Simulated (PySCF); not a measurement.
**One shape, several levels: SnSe (SMILES [Se][Sn])**

Aim: a comparison of 6 runs (M06-2X/STO-3G, SVWN5/STO-3G, BCCD(T)/STO-3G, CCSDT(Q)/STO-3G, NEVPT2(2,2)/STO-3G, CCSD(T)/STO-3G) of SnSe. Input form: a Python script.

The results are computed with PySCF 2.14.0.

2 further runs of the same task are left out: 2 set aside as unsound or not needed.

## Step 1: The system as given

SnSe has 2 atoms, charge 0, and is taken as a singlet. As SMILES, `[Se][Sn]`. Geometry: a GFN2-xTB relaxation, a rough one for these elements and not checked as a minimum.

Bond lengths: Se1–Sn2 2.338 Å.

## Step 2: The energy at M06-2X/STO-3G (run 1)

job.py reads:

```python
from pyscf import gto, dft

molecule = gto.Mole()
molecule.atom = [
    ('Se', (0.000000, 0.000000, 0.000000)),
    ('Sn', (0.000000, 0.000000, 2.338340)),
]
molecule.max_memory = 1860
molecule.verbose = 4
molecule.basis = 'sto-3g'
molecule.charge = 0
molecule.build()

calc0 = dft.RKS(molecule)
calc0.xc = 'm06-2x'
calc0.grids.level = 5
calc0.conv_tol = 1e-10
calc0.kernel()
if not calc0.converged:
    calc0 = calc0.newton().run(calc0.mo_coeff, calc0.mo_occ)

energy = calc0.e_tot
print('Final energy', energy)
```

The run is started by

```sh
$ OMP_NUM_THREADS=1 python job.py
```

The program printed:

```text
PySCF version 2.14.0

[INPUT] num. atoms = 2
[INPUT] num. electrons = 84
[INPUT] charge = 0
[INPUT] spin (= nelec alpha-beta = 2S) = 0
[INPUT] symmetry False subgroup None
[INPUT] Mole.unit = angstrom
[INPUT] Symbol           X                Y                Z      unit          X                Y                Z       unit  Magmom
[INPUT]  1 Se     0.000000000000   0.000000000000   0.000000000000 AA    0.000000000000   0.000000000000   0.000000000000 Bohr   0.0
[INPUT]  2 Sn     0.000000000000   0.000000000000   2.338340000000 AA    0.000000000000   0.000000000000   4.418822186115 Bohr   0.0

nuclear repulsion = 384.717901829503
number of shells = 19
number of NR pGTOs = 135
number of NR cGTOs = 45
basis = sto-3g
ecp = {}

[... 50 lines left out ...]
converged SCF energy = -8340.42660809353
Final energy -8340.42660809353
```

Wall time 3.9 s (1 thread of Arm Neoverse V1, shared host); peak memory 0.28 GiB.

## Step 3: A single-point energy at SVWN5/STO-3G (run 2)

run.py reads:

```python
from pyscf import gto, dft

mol = gto.Mole()
mol.atom = 'Se 0.000000 0.000000 0.000000; Sn 0.000000 0.000000 2.338340'
mol.spin = 0
mol.verbose = 4
mol.max_memory = 1860
mol.charge = 0
mol.basis = 'sto-3g'
mol.build()

myscf = dft.RKS(mol, xc='svwn')
myscf.grids.level = 5
myscf.conv_tol = 1e-10
myscf.kernel()
if not myscf.converged:
    myscf = myscf.newton().run(myscf.mo_coeff, myscf.mo_occ)

energy = myscf.e_tot
print('Final energy', energy)
```

The run is started by

```sh
$ OMP_NUM_THREADS=1 python run.py
```

The program printed:

```text
PySCF version 2.14.0

[INPUT] num. atoms = 2
[INPUT] num. electrons = 84
[INPUT] charge = 0
[INPUT] spin (= nelec alpha-beta = 2S) = 0
[INPUT] symmetry False subgroup None
[INPUT] Mole.unit = angstrom
[INPUT] Symbol           X                Y                Z      unit          X                Y                Z       unit  Magmom
[INPUT]  1 Se     0.000000000000   0.000000000000   0.000000000000 AA    0.000000000000   0.000000000000   0.000000000000 Bohr   0.0
[INPUT]  2 Sn     0.000000000000   0.000000000000   2.338340000000 AA    0.000000000000   0.000000000000   4.418822186115 Bohr   0.0

nuclear repulsion = 384.717901829503
number of shells = 19
number of NR pGTOs = 135
number of NR cGTOs = 45
basis = sto-3g
ecp = {}

[... 55 lines left out ...]
converged SCF energy = -8330.86574096955
Final energy -8330.865740969553
```

It took 2 s on 1 thread of Arm Neoverse V1, shared host; peak memory 0.16 GiB.

Runs 3 to 5 aren't shown in full; the table further down has their settings and results.

## Step 4: A single-point energy at CCSD(T)/STO-3G (run 6)

input.py reads:

```python
from pyscf import gto, scf, cc

system = gto.Mole()
system.atom = '''
Se   0.000000   0.000000   0.000000
Sn   0.000000   0.000000   2.338340
'''
system.charge = 0
system.verbose = 4
system.basis = 'sto-3g'
system.max_memory = 1860
system.build()

myscf = scf.RHF(system)
myscf.conv_tol = 1e-10
myscf.kernel()
if not myscf.converged:
    myscf = myscf.newton().run(myscf.mo_coeff, myscf.mo_occ)

mycc = cc.CCSD(myscf, frozen=27)
mycc.kernel()
e_t = mycc.ccsd_t()
etot = mycc.e_tot + e_t
print('E = %.10f Eh' % etot)
```

The run is started by

```sh
$ OMP_NUM_THREADS=1 python input.py
```

The program printed:

```text
PySCF version 2.14.0

[INPUT] num. atoms = 2
[INPUT] num. electrons = 84
[INPUT] charge = 0
[INPUT] spin (= nelec alpha-beta = 2S) = 0
[INPUT] symmetry False subgroup None
[INPUT] Mole.unit = angstrom
[INPUT] Symbol           X                Y                Z      unit          X                Y                Z       unit  Magmom
[INPUT]  1 Se     0.000000000000   0.000000000000   0.000000000000 AA    0.000000000000   0.000000000000   0.000000000000 Bohr   0.0
[INPUT]  2 Sn     0.000000000000   0.000000000000   2.338340000000 AA    0.000000000000   0.000000000000   4.418822186115 Bohr   0.0

nuclear repulsion = 384.717901829503
number of shells = 19
number of NR pGTOs = 135
number of NR cGTOs = 45
basis = sto-3g
ecp = {}

[... 37 lines left out ...]
converged SCF energy = -8336.86909737816
[... 12 lines left out ...]
Init t2, MP2 energy = -8336.93754753068  E_corr(MP2) -0.0684501525252747
[... 12 lines left out ...]
CCSD converged
[... 2 lines left out ...]
E = -8336.9516460110 Eh
```

Wall time 0.98 s (1 thread of Arm Neoverse V1, shared host); peak memory 0.11 GiB.

## Step 5: Overview of the runs

```
run               level  integration grid  frozen core orbitals   energy (Eh)  dipole moment (D) of the reference  HOMO energy (eV)  LUMO energy (eV)  wall time
  1       M06-2X/STO-3G                 5                     –  -8340.426608                                2.61             -4.85              1.70      3.9 s
  2        SVWN5/STO-3G                 5                     –  -8330.865741                                1.88             -3.09              0.12        2 s
  3      BCCD(T)/STO-3G                 –                    27  -8336.951385                                   –                 –                 –      1.5 s
  4     CCSDT(Q)/STO-3G                 –                    27  -8336.952496                                3.64             -5.77              4.29       12 s
  5  NEVPT2(2,2)/STO-3G                 –                     –  -8336.933299                                3.64             -5.77              4.29      1.6 s
  6      CCSD(T)/STO-3G                 –                    27  -8336.951646                                3.64             -5.77              4.29     0.98 s
```

## Step 6: Results

```
                                           quantity           value
                                run 6: total energy  -8336.95165 Eh
        run 6: dipole moment (Hartree–Fock density)          3.64 D
         run 6: HOMO energy (Hartree–Fock orbitals)        -5.77 eV
         run 6: LUMO energy (Hartree–Fock orbitals)         4.29 eV
       run 6: HOMO–LUMO gap (Hartree–Fock orbitals)        10.05 eV
run 6: correlation energy (27 core orbitals frozen)       -82.5 mEh
                              run 6: (T) correction       -9.19 mEh
                               run 6: T1 diagnostic           0.024
```

What this shows: Totals of different functionals can't be ranked against each other. In runs 1, 2, 3, 4, 5, 6 the basis is minimal, so the values are rough. In runs 1, 2, 3, 4, 5, 6 relativity is left out where basis or elements ask for it. All runs together took 22 s, the longest 12 s.
